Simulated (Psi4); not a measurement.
**BiF3 (SMILES [F][Bi]([F])[F]) at TPSSh/def2-SVPD (core potential)**

What is the vertical electron affinity of BiF3 at TPSSh/def2-SVPD (core potential)? 

The calculation is run with Psi4 1.11.

### 1 The molecule

The species is BiF3 (4 atoms), typed as a singlet with charge 0. SMILES: `[F][Bi]([F])[F]`. Geometry: a GFN2-xTB relaxation, a rough one for these elements and not checked as a minimum.

Bond lengths: Bi1–F2 2.022 Å, Bi1–F3 2.022 Å, Bi1–F4 2.023 Å. Angles: F2–Bi1–F3 92.6°, F2–Bi1–F4 92.6°, F3–Bi1–F4 92.7°.

### 2 Energy and forces at TPSSh/def2-SVPD (core potential)

Input file calc.dat:

```
memory 1600 MB

molecule {
  0 1
  Bi
  F 1 r2
  F 1 r3 2 a3
  F 1 r4 2 a4 3 d4

  r2 = 2.022285
  r3 = 2.022489
  a3 = 92.64747
  r4 = 2.022781
  a4 = 92.61754
  d4 = 92.84574
  symmetry c1
  no_reorient
  no_com
}

set basis def2-SVPD
set puream true
set e_convergence 1e-09
set d_convergence 1e-08
set scf_type pk
set dft_radial_points 99
set dft_spherical_points 590

e_tot, wfn = gradient('tpssh', return_wfn=True)
oeprop(wfn, 'MULLIKEN_CHARGES', 'LOWDIN_CHARGES', 'DIPOLE', title='TPSSH')
print_variables()
```

The run is started by

```bash
$ psi4 -i calc.dat -o calc.out -n 1
```

calc.out:

```text
Psi4 1.11 release

gradient() will perform analytic gradient computation.

   => Loading Basis Set <=

    Name: DEF2-SVPD
    Role: ORBITAL
    Keyword: BASIS

    !!!  WARNING: ECP capability is in beta. Please check occupations closely.  !!!

         ---------------------------------------------------------
                                   SCF
                              RKS Reference
                        1 Threads,   1525 MiB Core
         ---------------------------------------------------------

  ==> Geometry <==

    Molecular point group: c1
    Full point group: C1

    Geometry (in Angstrom), charge = 0, multiplicity = 1:

[... 145 lines left out ...]
   @RKS iter   1:  -513.71414711479474   -1.81252e+00   7.82143e-03 DIIS/ADIIS
[... 4 lines left out ...]
   @RKS iter   6:  -513.95280708694281   -1.25666e-03   5.09939e-05 DIIS
[... 4 lines left out ...]
   @RKS iter  11:  -513.95282045293538   -1.22782e-11   9.95021e-09 DIIS
[... 39 lines left out ...]
    One-Electron Energy =               -1202.8143150767502902
[... 4 lines left out ...]
    Total Energy =                       -513.9528204529353843
[... 139 lines left out ...]
 Dipole X            :        -22.0341658           20.7034082           -1.3307575
[... 41 lines left out ...]
  "SCF TOTAL ENERGY"            =>    -513.952820452935
[... 5 lines left out ...]
  Array Variable Map:
  ----------------------------------------------------------------------------
  "CURRENT DIPOLE"              =>      -1.330757537086 ... -1.210230430893 1 by 3
  "CURRENT GRADIENT"            =>       0.000532644021 ... 0.002985466617 4 by 3
  "DFT TOTAL GRADIENT"          =>       0.000532644021 ... 0.002985466617 4 by 3
  "SCF DIPOLE"                  =>      -1.330757537086 ... -1.210230430893 1 by 3
  "SCF TOTAL ENERGIES"          =>    -511.901623018667 ... -513.952820452935 1 by 12
  "SCF TOTAL GRADIENT"          =>       0.000532644021 ... 0.002985466617 4 by 3
  "TPSSH DIPOLE"                =>      -1.330757537086 ... -1.210230430893 1 by 3

    Psi4 run time: 0:00:27.01
```

Run time: 28 s. Hardware: 1 thread of Intel Xeon Platinum 8488C (Sapphire Rapids), shared host; peak memory 0.76 GiB.

### 3 The doublet anion, same level

Input file input.json:

```json
{
 "schema_name": "qcschema_input",
 "schema_version": 1,
 "molecule": {
  "schema_name": "qcschema_molecule",
  "schema_version": 2,
  "symbols": ["Bi", "F", "F", "F"],
  "geometry": [-0.01046908, 0.00999665, 1.57620166, 3.19356156, -0.05599259, -0.50567181, -1.54636289, 2.78864994, -0.55157326, -1.63672959, -2.74267291, -0.51893769],
  "molecular_charge": -1,
  "molecular_multiplicity": 2,
  "fix_symmetry": "c1"
 },
 "driver": "gradient",
 "model": {
  "method": "tpssh",
  "basis": "def2-SVPD"
 },
 "keywords": {
  "reference": "uks",
  "puream": true,
  "e_convergence": 1e-09,
  "d_convergence": 1e-08,
  "scf_type": "pk",
  "dft_radial_points": 99,
  "dft_spherical_points": 590,
  "maxiter": 200
 }
}
```

The run is started by

```bash
$ psi4 --qcschema input.json -n 1 --memory 1600MB
```

stdout:

```text
Psi4 1.11 release

gradient() will perform analytic gradient computation.

   => Loading Basis Set <=

    Name: DEF2-SVPD
    Role: ORBITAL
    Keyword: BASIS

    !!!  WARNING: ECP capability is in beta. Please check occupations closely.  !!!

         ---------------------------------------------------------
                                   SCF
                              UKS Reference
                        1 Threads,   1525 MiB Core
         ---------------------------------------------------------

  ==> Geometry <==

    Molecular point group: c1
    Full point group: C1

    Geometry (in Bohr), charge = -1, multiplicity = 2:

[... 147 lines left out ...]
   @UKS iter   3:  -513.92540628502820   -1.17999e+00   2.86142e-03 DIIS/ADIIS
[... 5 lines left out ...]
   @UKS iter   9:  -513.95995520942961   -1.85072e-07   2.37553e-06 DIIS
[... 5 lines left out ...]
   @UKS iter  15:  -513.95995668714465   -5.98135e-07   4.44857e-07 DIIS
[... 5 lines left out ...]
   @UKS iter  21:  -513.95995677848043   -4.20641e-12   8.44017e-09 DIIS
[... 13 lines left out ...]
   @S   Observed:                5.000000000E-01
[... 52 lines left out ...]
    DFT Exchange-Correlation Energy =     -44.0887488727493704
[... 28 lines left out ...]
 Dipole Z            :         35.6249306          -34.2258183            1.3991124
[... 78 lines left out ...]
    1.0000   Tao, Perdew, Staroverov & Scuseria

   => LibXC Density Thresholds  <==

    XC_HYB_MGGA_XC_TPSSH:  1.00E-15

   => Molecular Quadrature <=

    Radial Scheme          =       TREUTLER
    Pruning Scheme         =           NONE
    Nuclear Scheme         =       TREUTLER

    Blocking Scheme        =         OCTREE
    BS radius alpha        =              1
    Pruning alpha          =              1
    Radial Points          =             99
    Spherical Points       =            590
    Total Points           =         224843
    Total Blocks           =           1712
    Max Points             =            256
    Max Functions          =             99
    Weights Tolerance      =       1.00E-15

  -Total Gradient:
     Atom            X                  Y                   Z
    ------   -----------------  -----------------  -----------------
       1       -0.027411088303    -0.001253537556    -0.090688258039
       2       -0.026806426050     0.001184964590     0.017562306492
       3        0.026839616826    -0.024484981883     0.036152805961
       4        0.027332380633     0.024854472079     0.036615911160

	total time  =          8 seconds =       0.13 minutes

    Psi4 run time: 0:01:02.22
```

The result, in JSON:

```text
{
 "driver": "gradient",
 "model": {
  "method": "tpssh",
  "basis": "def2-SVPD"
 },
 "success": true,
 "return_result": [-0.027411088302680194, -0.0012535375556021453, -0.0906882580387067, -0.02680642605005985, 0.0011849645898799662, 0.01756230649164183, 0.026839616825709435, -0.024484981882991447, 0.036152805960703485, 0.027332380633323505, 0.024854472078793367, 0.0366159111596452],
 "properties": {
  "calcinfo_nbasis": 101,
  "calcinfo_nmo": 101,
  "calcinfo_nalpha": 26,
  "calcinfo_nbeta": 25,
  "calcinfo_natom": 4,
  "nuclear_repulsion_energy": 206.42867921078684,
  "return_energy": -513.9599567784804,
  "return_gradient": [-0.027411088302680194, -0.0012535375556021453, -0.0906882580387067, -0.02680642605005985, 0.0011849645898799662, 0.01756230649164183, 0.026839616825709435, -0.024484981882991447, 0.036152805960703485, 0.027332380633323505, 0.024854472078793367, 0.0366159111596452],
  "scf_one_electron_energy": -1214.098234380695,
  "scf_two_electron_energy": 537.798347264177,
  "scf_xc_energy": -44.08874887274937,
  "scf_dipole_moment": [-0.12519645145669767, 0.0064898059546958375, 1.3991123672598818],
  "scf_total_energy": -513.9599567784804,
  "scf_total_gradient": [-0.027411088302680194, -0.0012535375556021453, -0.0906882580387067, -0.02680642605005985, 0.0011849645898799662, 0.01756230649164183, 0.026839616825709435, -0.024484981882991447, 0.036152805960703485, 0.027332380633323505, 0.024854472078793367, 0.0366159111596452],
  "scf_iterations": 21
 }
}
```

Wall time 63 s (1 thread of Intel Xeon Platinum 8488C (Sapphire Rapids), shared host); peak memory 0.76 GiB.

### 4 What came out

Level: TPSSh/def2-SVPD (core potential).

| quantity | value |
| --- | --- |
| singlet BiF3: total energy | -513.95282 Eh |
| singlet BiF3: dipole moment | 5.59 D |
| singlet BiF3: HOMO energy | -9.49 eV |
| singlet BiF3: LUMO energy | -2.54 eV |
| singlet BiF3: HOMO–LUMO gap | 6.95 eV |
| singlet BiF3: largest force on an atom | 0.379 eV/Å |
| doublet anion: total energy | -513.95996 Eh |
| doublet anion: HOMO energy (highest over α and β) | 2.11 eV |
| doublet anion: LUMO energy (lowest over α and β) | 3.03 eV |
| doublet anion: ⟨S²⟩ | 0.752 |
| doublet anion: largest force on an atom | 4.872 eV/Å |
| vertical electron affinity (to the doublet anion) | 0.194 eV |

**Reading.** At fixed nuclei the extra electron is bound by 0.19 eV (4.5 kcal/mol). The largest force (singlet BiF3) is 0.38 eV/Å: the shape isn't a stationary point for this species at this level. The HOMO of this anion lies above zero, so its frontier levels hang on the basis. The HOMO (doublet anion) lies at positive energy, 2.11 eV: either the electron is unbound or self-interaction and a compact basis push the level up; values depend on the basis.
